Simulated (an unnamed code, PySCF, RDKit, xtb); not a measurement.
**Isomers of C3H3FO2Zn, a sample narrowed down**

A sample of isomers of C3H3FO2Zn is drawn. Aim: find which of them has the lowest free energy at 298.15 K, then its properties. The sample is small against all isomers, and the most stable one of this formula need not be in it. One structure proposed beforehand is put among the starts (marked given), to see whether the search confirms or beats it.

Plan: many cheap relaxations first (GFN2-xTB), then density-functional screening, relaxation at PBE0-D4/def2-SVP, vibrations (at GFN2-xTB) and a final energy. The numbers are computed, not measured.

1 further run of the same task is left out (set aside as unsound or not needed).

## Step 1: Candidates

Isomers were drawn by moving bonds and hydrogen atoms under normal valences; this is a sample, not all of them. O–O, O–halogen and N–halogen bonds and N–N–N chains are not drawn. That gives 1 candidate.

```csv
label,SMILES,spin
c567,[F][Zn-]1[O]C=CC=[O+]1,singlet
```

Candidates are built by distance geometry, with a force field where one applies, in up to four conformers (letters a to d). 5 more come from a given structure, shaken or with two atoms exchanged.

## Step 2: First filter: tight binding

All 7 starts are relaxed the same way. One of them, c170 (given structure shaken), in full:

File start.xyz:

```xyz
10
c170
C     -1.099787    -0.498494    -0.787535
C     -0.844570     0.321640    -0.309851
C      0.530119     1.207953    -0.074786
F      1.152796    -2.090819     1.304215
O     -0.295373    -1.252602    -0.274907
O      1.787803     0.563251     1.450221
Zn     1.265911    -0.977978     0.896596
H     -2.274401    -0.926789    -1.168425
H     -0.909997     1.541464    -0.543686
H      0.737420     2.667553     0.347506
```

Started as:

```
$ xtb start.xyz --gfn 2 --opt
```

What it wrote (excerpt; [...] marks lines left out):

```text
* xtb version 6.7.1
[...]
          :  # basis functions                  31          :
[...]
          :  # electrons                        36          :
[...]
          :  Hamiltonian                  GFN2-xTB          :
[...]
          :  net charge                          0          :
          :  unpaired electrons                  0          :
[...]
   *** convergence criteria satisfied after 20 iterations ***
[...]
   *** GEOMETRY OPTIMIZATION CONVERGED AFTER 31 ITERATIONS ***
[...]
   *** convergence criteria satisfied after 3 iterations ***
[...]
         ::                     SUMMARY                     ::
         :::::::::::::::::::::::::::::::::::::::::::::::::::::
         :: total energy             -21.399475226324 Eh    ::
         :: gradient norm              0.000325554615 Eh/a0 ::
         :: HOMO-LUMO gap              3.103857229114 eV    ::
         ::.................................................::
         :: SCC energy               -21.571178281030 Eh    ::
         :: -> isotropic ES            0.131620325625 Eh    ::
         :: -> anisotropic ES          0.000984361850 Eh    ::
         :: -> anisotropic XC          0.001529108743 Eh    ::
         :: -> dispersion             -0.006641380400 Eh    ::
         :: repulsion energy           0.171703054706 Eh    ::
         :: add. restraining           0.000000000000 Eh    ::
         :: total charge               0.000000000000 e     ::
         :::::::::::::::::::::::::::::::::::::::::::::::::::::
[...]
        18        2.0000           -0.4416290             -12.0173 (HOMO)
        19                         -0.3275643              -8.9135 (LUMO)
[...]
     #   Z          covCN         q      C6AA      α(0)
     1   6          2.875     0.190    23.945     8.022
     2   6          2.891    -0.113    30.871     9.109
     3   6          2.875     0.190    23.945     8.022
     4   9          0.676    -0.331    12.704     4.208
     5   8          1.583    -0.273    18.577     5.816
     6   8          1.583    -0.273    18.577     5.816
     7  30          2.345     0.396   120.300    21.425
     8   1          0.923     0.071     2.072     2.251
     9   1          0.926     0.072     2.069     2.249
    10   1          0.923     0.071     2.072     2.251
[...]
     #   Z sym  total        # sym  WBO       # sym  WBO       # sym  WBO
 ---------------------------------------------------------------------------
     1   6      3.925 --     5      1.458     2      1.391     8      0.935
     2   6      3.970 --     3      1.392     1      1.391     9      0.968
                             6      0.100     5      0.100
     3   6      3.925 --     6      1.458     2      1.392    10      0.935
     4   9      1.072 --     7      0.877
     5   8      2.426 --     1      1.458     7      0.571     6      0.105
                             2      0.100
     6   8      2.426 --     3      1.458     7      0.572     5      0.105
                             2      0.100
     7  30      2.083 --     4      0.877     6      0.572     5      0.571
     8   1      0.995 --     1      0.935
     9   1      0.994 --     2      0.968
    10   1      0.995 --     3      0.935
[...]
molecular dipole:
                 x           y           z       tot (Debye)
 q only:       -1.238       1.644      -1.018
   full:       -1.416       1.883      -1.169       6.685
molecular quadrupole (traceless):
[...]
          | TOTAL ENERGY              -21.399475226324 Eh   |
          | GRADIENT NORM               0.000325554615 Eh/α |
          | HOMO-LUMO GAP               3.103857229114 eV   |
           -------------------------------------------------
[...]
```

## Step 3: Distinct minima at GFN2-xTB

7 of the 7 relaxations converged; 3 ended on a minimum already found. 4 distinct structures remain:

```csv
label,start,SMILES after,spin,energy (kcal/mol)
c036,altered,[F][Zn]1[O][CH][CH][CH][O]1 ‡,singlet,0.0
c327,altered,[F][CH]1[CH2][O][C]([Zn])[O]1 ‡,singlet,41.7
c875,altered,[F][Zn]1[O][CH][CH][CH][O]1 ‡,triplet,70.9
c251,altered,[F][Zn]1[C][OH][CH][CH][O]1 ‡,triplet,157.4
```

‡ marks the bonded skeleton alone, with all bonds drawn single: no Lewis structure was assigned that passes a check against the bond lengths.

GFN2-xTB has no spin polarisation, so it can't rank spin states and is rough for open shells.

## Step 4: Second filter: single points

A choice of the minima (the low ones first, few conformers of a pattern, up to a cap) and the lowest that fell apart get a single point at r2SCAN-D4/def2-SVP on the tight-binding geometry, and one at HF/STO-3G for comparison. The lowest singlets are also tried as triplets at the same geometry (label ending in t). The first, c036:

File input.yaml:

```yaml
crystal:
  periodic: [false, false, false]
  atoms:
    - {symbol: C, position_ang: [-1.211326, -0.537328, -0.772053]}
    - {symbol: C, position_ang: [-0.723029, 0.763138, -0.767651]}
    - {symbol: C, position_ang: [0.403377, 1.145110, -0.050019]}
    - {symbol: F, position_ang: [1.567739, -2.533438, 1.796821]}
    - {symbol: O, position_ang: [-0.738178, -1.534594, -0.158537]}
    - {symbol: O, position_ang: [1.131332, 0.414045, 0.678247]}
    - {symbol: Zn, position_ang: [0.764480, -1.377955, 0.894384]}
    - {symbol: H, position_ang: [-2.109648, -0.741494, -1.370814]}
    - {symbol: H, position_ang: [-1.241144, 1.508941, -1.346470]}
    - {symbol: H, position_ang: [0.711805, 2.197908, -0.109588]}
basis:
  gaussian:
    orbitals: def2-SVP
scf:
  lower_state_search: "off"
output:
  orbitals: {seedname: orbitals}
hamiltonian:
  xc: r2scan
  dispersion: d4
```

Started as:

```
$ dft run input.yaml --threads 2 --pin off --max-ram 6090MiB --events-out events.jsonl --progress --plain --runs-dir runs
```

What it wrote (excerpt; [...] marks lines left out):

```text
Warning: RAYON_NUM_THREADS=2 ignored (pool sized by the plan → 2); use --threads N
Functional definition: r2SCAN
  name "r2SCAN"
[...]
1440 factors; their error is unknown
[...]
mean field -58372.10053719 eV, -2145.1351287109 hartree, gradient 6.7e-6 eV, S^2 0.000000; 0 other end points of the search recorded, 0 dependent functions left out
reference -58372.10055694 eV, -2145.1351294367 hartree; 38, 38 occupied and 92, 92 virtual orbitals, 1440 factors
Total energy: -58372.16200498 eV, -2145.1373876104 hartree
Checks for a lower state left out: stability, starts, cluster_reference, orbital_swaps, neighbouring_geometries, increment
```

Wall time 2.8 s (2 threads of Arm Neoverse V1, shared host); peak memory 0.15 GiB.

Relative energies in kcal/mol, each column from its lowest structure that stays in one piece:

```csv
label,SMILES,spin,GFN2-xTB,HF/STO-3G,r2SCAN-D4/def2-SVP
c036,[F][Zn]1[O][CH][CH][CH][O]1 ‡,singlet,0.0,126.8,0.0
c875,[F][Zn]1[O][CH][CH][CH][O]1 ‡,triplet,70.9,0.0,67.8
c327,[F][CH]1[CH2][O][C]([Zn])[O]1 ‡,singlet,41.7,154.4,95.8
c327t,[F][CH]1[CH2][O][C]([Zn])[O]1 ‡,triplet,–,–,129.4
c251,[F][Zn]1[C][OH][CH][CH][O]1 ‡,triplet,157.4,116.2,154.4
```

‡ marks the bonded skeleton alone, with all bonds drawn single: no Lewis structure was assigned that passes a check against the bond lengths.

## Step 5: Relaxing the best candidates

3 candidates are relaxed at PBE0-D4/def2-SVP (chosen among the lowest in one piece, with other spins of them). The first, c036:

Changes to input.yaml since step 4:

```diff
@@ -14,10 +14,5 @@
 basis:
-  gaussian:
-    orbitals: def2-SVP
-scf:
-  lower_state_search: "off"
-output:
-  orbitals: {seedname: orbitals}
-hamiltonian:
-  xc: r2scan
-  dispersion: d4
+  gaussian: {orbitals: def2-SVP}
+hamiltonian: {xc: pbe0, dispersion: d4}
+scf: {lower_state_search: off}
+relax: {f_tol: 0.006}
```

Started as:

```
$ dft run input.yaml --threads 2 --pin off --max-ram 6090MiB --events-out events.jsonl --progress --plain --runs-dir runs
```

What it wrote (excerpt; [...] marks lines left out):

```text
Warning: RAYON_NUM_THREADS=2 ignored (pool sized by the plan → 2); use --threads N
[...]
Functional definition: PBE0
  name "PBE0"
[...]
1410 factors; integrals over basis functions are off by at most 3.5e-4 eV
[...]
mean field -58359.96115136 eV, -2144.6890145101 hartree, gradient 3.9e-6 eV, S^2 0.000000; 0 other end points of the search recorded, 0 dependent functions left out
[...]
reference -58359.96119410 eV, -2144.6890160808 hartree; 38, 38 occupied and 92, 92 virtual orbitals, 1410 factors
relax step   1: F+E_penalty+E_count = -58360.17264622 eV  Δ(F+E_penalty+E_count) = +0.000e0 eV  max|allowed force component| = 2.077e0 eV/Å  Δτ_max = 0.0000 Å  (18 SCF iters, accepted)
[...]
relax step   6: F+E_penalty+E_count = -58360.46887578 eV  Δ(F+E_penalty+E_count) = -1.616e-4 eV  max|allowed force component| = 3.454e-2 eV/Å  Δτ_max = 0.0055 Å  (16 SCF iters, accepted)
[...]
Atom 1 at    -0.734126     0.779292    -0.780421 Å, force     0.001824    -0.002713     0.002580 eV/Å
Atom 2 at     0.399854     1.174924    -0.060492 Å, force    -0.003946    -0.002995    -0.002995 eV/Å
Atom 3 at     1.653654    -2.657996     1.891593 Å, force    -0.000486     0.000808    -0.000942 eV/Å
Atom 4 at    -0.770263    -1.533131    -0.181328 Å, force    -0.001058    -0.000586     0.000032 eV/Å
Atom 5 at     1.135389     0.452993     0.670776 Å, force     0.000361     0.000789     0.000703 eV/Å
Atom 6 at     0.807564    -1.439747     0.943936 Å, force     0.000471    -0.000701     0.000893 eV/Å
Atom 7 at    -2.140039    -0.717038    -1.399843 Å, force     0.000143    -0.001212    -0.000165 eV/Å
Atom 8 at    -1.258649     1.534243    -1.367045 Å, force    -0.001699     0.002111    -0.001101 eV/Å
Atom 9 at     0.696553     2.239247    -0.131579 Å, force     0.001058    -0.000109     0.000396 eV/Å
Dipole moment:    -0.498663     0.717859    -0.558154 e Å
Checks for a lower state left out: stability, starts, cluster_reference, orbital_swaps, neighbouring_geometries, increment
```

Wall time 27 s (2 threads of Arm Neoverse V1, shared host); peak memory 0.29 GiB.

Energy change by step (eV): 0.0000, -0.2194, -0.1607, -0.2784, -0.2961, -0.2962, -0.2963.

After the run. Bond lengths: C1–C2 1.400 Å, C2–C3 1.400 Å, C1–O5 1.264 Å, C3–O6 1.264 Å, F4–Zn7 1.760 Å, O5–Zn7 1.940 Å, O6–Zn7 1.940 Å, C1–H8 1.107 Å, C2–H9 1.091 Å, C3–H10 1.107 Å. Some angles: C1–C2–C3 123.9°, C2–C1–O5 127.4°, C2–C3–O6 127.4°, C1–O5–Zn7 122.7°, C3–O6–Zn7 122.7°, F4–Zn7–O5 132.1°, F4–Zn7–O6 132.0°, O5–Zn7–O6 95.9°, C1–C2–H9 118.1°, C3–C2–H9 118.1°.

## Step 6: The relaxed candidates

```csv
label,spin,r2SCAN-D4/def2-SVP (kcal/mol),"PBE0-D4/def2-SVP, relaxed (kcal/mol)",time,note
c036,singlet,0.0,0.0,27 s,
c875,triplet,67.8,68.4,82 s,
c327,singlet,95.8,88.7,35 s,fell apart ([F][CH]1[CH2][O][C][O]1.[Zn] ‡)
```

‡ marks the bonded skeleton alone, with all bonds drawn single: no Lewis structure was assigned that passes a check against the bond lengths.

c036: Bond lengths: C1–C2 1.400 Å, C2–C3 1.400 Å, C1–O5 1.264 Å, C3–O6 1.264 Å, F4–Zn7 1.760 Å, O5–Zn7 1.940 Å, O6–Zn7 1.940 Å, C1–H8 1.107 Å, C2–H9 1.091 Å, C3–H10 1.107 Å. Some angles: C1–C2–C3 123.9°, C2–C1–O5 127.4°, C2–C3–O6 127.4°, C1–O5–Zn7 122.7°, C3–O6–Zn7 122.7°, F4–Zn7–O5 132.1°, F4–Zn7–O6 132.0°, O5–Zn7–O6 95.9°, C1–C2–H9 118.1°, C3–C2–H9 118.1°.

c875: Bond lengths: C1–C2 1.433 Å, C2–C3 1.433 Å, C1–O5 1.292 Å, C3–O6 1.292 Å, F4–Zn7 1.760 Å, O5–Zn7 1.943 Å, O6–Zn7 1.943 Å, C1–H8 1.099 Å, C2–H9 1.096 Å, C3–H10 1.099 Å. Some angles: C1–C2–C3 128.4°, C2–C1–O5 123.6°, C2–C3–O6 123.6°, C1–O5–Zn7 123.3°, C3–O6–Zn7 123.3°, F4–Zn7–O5 131.0°, F4–Zn7–O6 131.0°, O5–Zn7–O6 97.9°, C1–C2–H9 115.8°, C3–C2–H9 115.8°.

c327: Bond lengths: C1–C3 1.510 Å, C1–F4 1.351 Å, C1–O5 1.417 Å, C2–O5 1.331 Å, C2–O6 1.312 Å, C3–O6 1.437 Å, C1–H8 1.099 Å, C3–H9 1.099 Å, C3–H10 1.097 Å. Some angles: C1–C3–O6 102.4°, C3–C1–F4 111.9°, C3–C1–O5 102.2°, F4–C1–O5 108.7°, C1–O5–C2 112.8°, O5–C2–O6 108.4°, C2–O6–C3 112.2°, C1–C3–H9 113.2°, C1–C3–H10 112.2°, O6–C3–H9 108.4°.

## Step 7: Are they minima? Harmonic frequencies

The lowest few in one piece go on as finalists (c327 drops out). In this search the thermal terms come from GFN2-xTB at its own nearest minimum. The first, c036:

File start.xyz:

```xyz
10
c036
C     -1.234529    -0.528452    -0.791278
C     -0.734126     0.779292    -0.780421
C      0.399854     1.174924    -0.060492
F      1.653654    -2.657996     1.891593
O     -0.770263    -1.533131    -0.181328
O      1.135389     0.452993     0.670776
Zn     0.807564    -1.439747     0.943936
H     -2.140039    -0.717038    -1.399843
H     -1.258649     1.534243    -1.367045
H      0.696553     2.239247    -0.131579
```

Started as:

```
$ xtb start.xyz --gfn 2 --ohess tight
```

What it wrote (excerpt; [...] marks lines left out):

```text
* xtb version 6.7.1
[...]
          :  # basis functions                  31          :
[...]
          :  # electrons                        36          :
[...]
          :  Hamiltonian                  GFN2-xTB          :
[...]
          :  net charge                          0          :
          :  unpaired electrons                  0          :
[...]
   *** convergence criteria satisfied after 12 iterations ***
[...]
   *** GEOMETRY OPTIMIZATION CONVERGED AFTER 8 ITERATIONS ***
[...]
   *** convergence criteria satisfied after 3 iterations ***
[...]
         ::                     SUMMARY                     ::
         :::::::::::::::::::::::::::::::::::::::::::::::::::::
         :: total energy             -21.399476094413 Eh    ::
         :: gradient norm              0.000337508137 Eh/a0 ::
         :: HOMO-LUMO gap              3.104214457268 eV    ::
         ::.................................................::
         :: SCC energy               -21.571275387573 Eh    ::
         :: -> isotropic ES            0.131647498436 Eh    ::
         :: -> anisotropic ES          0.000979668615 Eh    ::
         :: -> anisotropic XC          0.001527057366 Eh    ::
         :: -> dispersion             -0.006641885182 Eh    ::
         :: repulsion energy           0.171799293159 Eh    ::
         :: add. restraining           0.000000000000 Eh    ::
         :: total charge              -0.000000000000 e     ::
         :::::::::::::::::::::::::::::::::::::::::::::::::::::
[...]
        18        2.0000           -0.4416147             -12.0169 (HOMO)
        19                         -0.3275369              -8.9127 (LUMO)
[...]
molecular dipole:
                 x           y           z       tot (Debye)
 q only:       -1.104       1.589      -1.235
   full:       -1.265       1.820      -1.415       6.683
molecular quadrupole (traceless):
[...]
          | TOTAL ENERGY              -21.399476094416 Eh   |
          | TOTAL ENTHALPY            -21.334748552362 Eh   |
          | TOTAL FREE ENERGY         -21.376494138945 Eh   |
          | GRADIENT NORM               0.000337535656 Eh/α |
[...]
```

## Step 8: Zero-point energy and free-energy terms

As xtb prints them, at 298.15 K, with its own treatment of low modes:

```csv
label,SMILES,spin,lowest mode (cm⁻¹),zero-point (kcal/mol),G − E (kcal/mol)
c036,[F][Zn]1[O][CH][CH][CH][O]1 ‡,singlet,51,35.0,14.4
c875,[F][Zn]1[O][CH][CH][CH][O]1 ‡,triplet,32,32.4,11.5
```

‡ marks the bonded skeleton alone, with all bonds drawn single: no Lewis structure was assigned that passes a check against the bond lengths.

## Step 9: Energies at the top level

Each finalist gets a single point at CCSD(T)/def2-SVP + MP2/def2-TZVPP - MP2/def2-SVP.

c036, CCSD(T)/def2-SVP:

File input.yaml:

```yaml
crystal:
  periodic: [false, false, false]
  atoms:
    - {symbol: C, position_ang: [-1.234529, -0.528452, -0.791278]}
    - {symbol: C, position_ang: [-0.734126, 0.779292, -0.780421]}
    - {symbol: C, position_ang: [0.399854, 1.174924, -0.060492]}
    - {symbol: F, position_ang: [1.653654, -2.657996, 1.891593]}
    - {symbol: O, position_ang: [-0.770263, -1.533131, -0.181328]}
    - {symbol: O, position_ang: [1.135389, 0.452993, 0.670776]}
    - {symbol: Zn, position_ang: [0.807564, -1.439747, 0.943936]}
    - {symbol: H, position_ang: [-2.140039, -0.717038, -1.399843]}
    - {symbol: H, position_ang: [-1.258649, 1.534243, -1.367045]}
    - {symbol: H, position_ang: [0.696553, 2.239247, -0.131579]}
basis:
  gaussian:
    orbitals: def2-SVP
correlation:
  method: ccsd_t
  frozen_orbitals: {O: 1, C: 1, H: 0, Zn: 5, F: 1}
```

Started as:

```
$ dft run input.yaml --threads 2 --pin off --max-ram 6090MiB --events-out events.jsonl --progress --plain --runs-dir runs
```

What it wrote (excerpt; [...] marks lines left out):

```text
Warning: RAYON_NUM_THREADS=2 ignored (pool sized by the plan → 2); use --threads N
Functional definition: HF
  name "HF"
[...]
1278 factors; integrals over basis functions are off by at most 1.2e-3 eV
[...]
mean field -58282.99933626 eV, -2141.8607199715 hartree, gradient 2.8e-6 eV, S^2 0.000000; 0 other end points of the search recorded, 0 dependent functions left out
11 core orbitals not correlated: weight in the atoms' cores, before any rotation towards them, 1.000 or more for the frozen orbitals, at most 0.000 for the correlated occupied ones
reference -58282.99933626 eV, -2141.8607199715 hartree; 27, 27 occupied and 92, 92 virtual orbitals, 1278 factors
second order -35.21798729 eV of doubles, -0.00000000 eV of singles
cycle   1  -33.96376340 eV  change     1.3e0 eV  update   1.7e-1
[...]
cycle   9  -35.20105496 eV  change    9.1e-6 eV  update   6.4e-5
perturbative correction -1.09401318 eV, -0.0402042429 hartree
Total energy: -58319.29440439 eV, -2143.1945391240 hartree
```

Wall time 60 s (2 threads of Arm Neoverse V1, shared host); peak memory 1 GiB.

## Step 10: c036 at MP2/def2-TZVPP

Changes to input.yaml since step 9:

```diff
@@ -14,6 +14,3 @@
 basis:
-  gaussian:
-    orbitals: def2-SVP
-correlation:
-  method: ccsd_t
-  frozen_orbitals: {O: 1, C: 1, H: 0, Zn: 5, F: 1}
+  gaussian: {orbitals: def2-TZVPP}
+correlation: {method: mp2, frozen_orbitals: {O: 1, C: 1, H: 0, Zn: 5, F: 1}}
```

Started as:

```
$ dft run input.yaml --threads 2 --pin off --max-ram 6090MiB --events-out events.jsonl --progress --plain --runs-dir runs
```

What it wrote:

```text
Warning: RAYON_NUM_THREADS=2 ignored (pool sized by the plan → 2); use --threads N
[... 2 set-up lines as earlier in the session ...]
  exchange = exact_x
  correlation = 0
1891 factors; integrals over basis functions are off by at most 7.6e-4 eV
mean field evaluation 1: about -58295.6193 eV, gradient 5.3e1 eV
mean field evaluation 2: about -58296.1133 eV, gradient 5.3e1 eV
mean field evaluation 4: about -58301.4101 eV, gradient 5.9e0 eV
mean field evaluation 8: about -58301.5064 eV, gradient 8.4e-1 eV
mean field evaluation 16: about -58301.5079 eV, gradient 1.9e-6 eV
mean field -58301.50787011 eV, -2142.5408960452 hartree, gradient 1.9e-6 eV, S^2 0.000000; 0 other end points of the search recorded, 0 dependent functions left out
11 core orbitals not correlated: weight in the atoms' cores, before any rotation towards them, 1.000 or more for the frozen orbitals, at most 0.000 for the correlated occupied ones
reference -58301.50787011 eV, -2142.5408960452 hartree; 27, 27 occupied and 254, 254 virtual orbitals, 1891 factors
second order -54.47897121 eV of doubles, -0.00000000 eV of singles
Total energy: -58355.98684132 eV, -2144.5429613101 hartree
```

Wall time 14 s (2 threads of Arm Neoverse V1, shared host); peak memory 0.91 GiB.

(Continued in part 2 of 2.)
